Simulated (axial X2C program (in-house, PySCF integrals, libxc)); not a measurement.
**PtLi⁺: properties at the nuclei**

Aim: properties at the nuclei of PtLi⁺, with spin–orbit coupling in the Hamiltonian from the start.

The runs use an in-house X2C program for linear molecules on PySCF integrals; two-component X2C with atomic mean-field terms, Pt dyall-cv3z, Li dyall-cv3z.

All values are calculated.

## 1. Set-up

Contents of task.json:

```json
{"zs": [78, 3], "q": 1, "bas": ["dyall-cv3z", "dyall-cv3z"], "r0": 2.56, "levels": ["PBE0", "HF", "PBE", "TPSSh", "PBE50"], "nst": 3}
```

Keys: zs atomic numbers; q charge; bas basis sets; r0 starting distance in Å; levels methods (HF also brings MP2); nst determinants followed.

The run is started by

```console
$ python soeom.py task.json out
```

Nuclei are Gaussian, cores are contracted, and the Gaunt term is on.

## 2. Expectation values, lowest determinant

R = 2.535 Å. State: Ω = 3 (excess of +ω over −ω: ω = 1/2, ω = 5/2).

Output of the PBE0 run:

```text
two-component X2C + atomic mean field  PBE0
basis functions 219  fitting functions 1045  grid points 5087
iter        total energy     max residual
   1     -18424.467129564     5.76e+00
   2     -18424.631498945     2.66e-03
   3     -18424.631438628     3.78e-03
   4     -18424.631615560     3.83e-04
   5     -18424.631618265     1.66e-04
   6     -18424.631618653     1.12e-04
   7     -18424.631618812     8.39e-06
   8     -18424.631618817     4.28e-06
   9     -18424.631618819     3.06e-06
  10     -18424.631618821     1.51e-06
  11     -18424.631618822     6.24e-07
converged
one-electron -25322.00411294  Coulomb 7228.23787239  exact exchange -89.31563287  xc functional -273.50584439  nuclear repulsion 48.84712716  atomic mean-field constant -16.89102818
```

The highest occupied spinor is 61% Pt s, 17% Li p, 14% Li s.

```
level  Eeff magnitude (GV/cm)  Ws magnitude Pt (kHz)  A∥/gI Pt (MHz)  qzz Pt (a.u.)  A∥/gI Li (MHz)  qzz Li (a.u.)
 PBE0                    20.4                   7.26            4090          -5.30            3.08          -0.02
   HF                    45.6                     17            3730          -4.70             7.4          -0.02
  PBE                    13.6                   4.74            4070          -5.72            2.23          -0.02
TPSSh                    17.1                   5.99            4070          -5.32            2.54          -0.02
PBE50                    29.5                   10.7            4130          -5.07            4.37          -0.02
```

Eeff is the effective electric field on the electron dipole moment in this Ω state and Ws the scalar–pseudoscalar constant (defined with the proton number Z and per Ω); A∥ is the parallel hyperfine constant, which follows by multiplying with the nuclear g factor gI = μI/(I μN); qzz is the electric field gradient, eQq0 = 234.96 MHz × Q/barn × qzz. The operators were transformed with the bare-nucleus X2C matrices.

## 3. Expectation values, a higher determinant

R = 2.535 Å. State: Ω = 2 (excess of +ω over −ω: ω = 1/2, ω = 3/2), 0.33 eV above the lowest in the PBE0 search for states (made at or near this distance, with looser thresholds).

Output of the PBE0 run:

```text
two-component X2C + atomic mean field  PBE0
basis functions 219  fitting functions 1045  grid points 5087
iter        total energy     max residual
   1     -18424.457135751     5.73e+00
   2     -18424.619165278     2.63e-03
   3     -18424.619120600     3.54e-03
   4     -18424.619273544     3.68e-04
   5     -18424.619275811     1.55e-04
   6     -18424.619276120     9.71e-05
   7     -18424.619276225     1.38e-05
   8     -18424.619276231     1.06e-05
   9     -18424.619276234     7.42e-06
  10     -18424.619276236     3.06e-06
  11     -18424.619276236     7.89e-07
converged
one-electron -25323.10943168  Coulomb 7229.36068460  exact exchange -89.31530804  xc functional -273.51132008  nuclear repulsion 48.84712716  atomic mean-field constant -16.89102818
```

The highest occupied spinor is 100% Pt d.

```
level  Eeff magnitude (GV/cm)  Ws magnitude Pt (kHz)  A∥/gI Pt (MHz)  qzz Pt (a.u.)  A∥/gI Li (MHz)  qzz Li (a.u.)
 PBE0                    30.4                   16.3            6230           3.79            7.11          -0.02
   HF                      52                   29.2            5810           2.01            14.9          -0.01
  PBE                      21                   11.1            6020           3.89            4.87          -0.02
TPSSh                    27.5                   14.6            6240           4.00            6.39          -0.02
PBE50                    40.3                   21.9            6340           3.39            9.69          -0.02
```

## 4. Expectation values, a higher determinant

R = 2.535 Å. State: Ω = 1 (excess of +ω over −ω: ω = -1/2, ω = 3/2), 0.36 eV above the lowest in the PBE0 search for states (made at or near this distance, with looser thresholds).

Output of the PBE0 run:

```text
two-component X2C + atomic mean field  PBE0
basis functions 219  fitting functions 1045  grid points 5087
iter        total energy     max residual
   1     -18424.454232123     5.73e+00
   2     -18424.617975629     2.73e-03
   3     -18424.617917172     3.75e-03
   4     -18424.618092824     3.93e-04
   5     -18424.618095540     1.60e-04
   6     -18424.618095923     1.00e-04
   7     -18424.618096080     3.59e-05
   8     -18424.618096121     3.01e-05
   9     -18424.618096165     2.01e-05
  10     -18424.618096194     6.22e-06
  11     -18424.618096197     2.25e-06
  12     -18424.618096197     5.91e-07
converged
one-electron -25321.97160481  Coulomb 7228.19881779  exact exchange -89.31023349  xc functional -273.49117467  nuclear repulsion 48.84712716  atomic mean-field constant -16.89102818
```

The highest occupied spinor is 64% Pt s, 17% Li p, 14% Li s.

| level | Eeff magnitude (GV/cm) | Ws magnitude Pt (kHz) | A∥/gI Pt (MHz) | qzz Pt (a.u.) | A∥/gI Li (MHz) | qzz Li (a.u.) |
| --- | --- | --- | --- | --- | --- | --- |
| PBE0 | 25.1 | 27.2 | -8880 | 2.44 | -7.9 | -0.02 |
| HF | 55.9 | 62.6 | -5590 | 2.70 | -16.5 | -0.02 |
| PBE | 17.7 | 18.9 | -9070 | 2.60 | -5.61 | -0.02 |
| TPSSh | 22.7 | 24.4 | -9300 | 2.72 | -7.17 | -0.02 |
| PBE50 | 34.6 | 37.9 | -8560 | 2.25 | -10.8 | -0.02 |

## 5. Results

| quantity | value |
| --- | --- |
| lowest determinant | Ω = 3 (excess of +ω over −ω: ω = 1/2, ω = 5/2) |
| Eeff magnitude (GV/cm), PBE0 | 20.4 |
| Ws magnitude Pt (kHz), PBE0 | 7.26 |
| A∥/gI Pt (MHz), PBE0 | 4090 |
| qzz Pt (a.u.), PBE0 | -5.30 |
| higher determinant | Ω = 2 (excess of +ω over −ω: ω = 1/2, ω = 3/2) |
| Eeff magnitude (GV/cm), PBE0, higher determinant | 30.4 |
| Ws magnitude Pt (kHz), PBE0, higher determinant | 16.3 |
| A∥/gI Pt (MHz), PBE0, higher determinant | 6230 |
| qzz Pt (a.u.), PBE0, higher determinant | 3.79 |
| higher determinant | Ω = 1 (excess of +ω over −ω: ω = -1/2, ω = 3/2) |
| Eeff magnitude (GV/cm), PBE0, higher determinant | 25.1 |
| Ws magnitude Pt (kHz), PBE0, higher determinant | 27.2 |
| A∥/gI Pt (MHz), PBE0, higher determinant | -8880 |
| qzz Pt (a.u.), PBE0, higher determinant | 2.44 |

In the first state, the effective field runs from 13.6 to 45.6 GV/cm over the mean-field levels, so the levels don't agree on it. The expectation values come from single determinants, which for open shells can mix terms of unlike spin or miss the lowest Ω, so a determinant need not be a state. Eeff is the effective electric field on the electron dipole moment in this Ω state and Ws the scalar–pseudoscalar constant (defined with the proton number Z and per Ω); A∥ is the parallel hyperfine constant, which follows by multiplying with the nuclear g factor gI = μI/(I μN); qzz is the electric field gradient, eQq0 = 234.96 MHz × Q/barn × qzz. The operators were transformed with the bare-nucleus X2C matrices.

Cost: 3 timed runs behind this (inputs of 2 atoms) took 11 s of wall time each, on one thread of Arm Neoverse N1. The hosts were shared, so the times are rough.
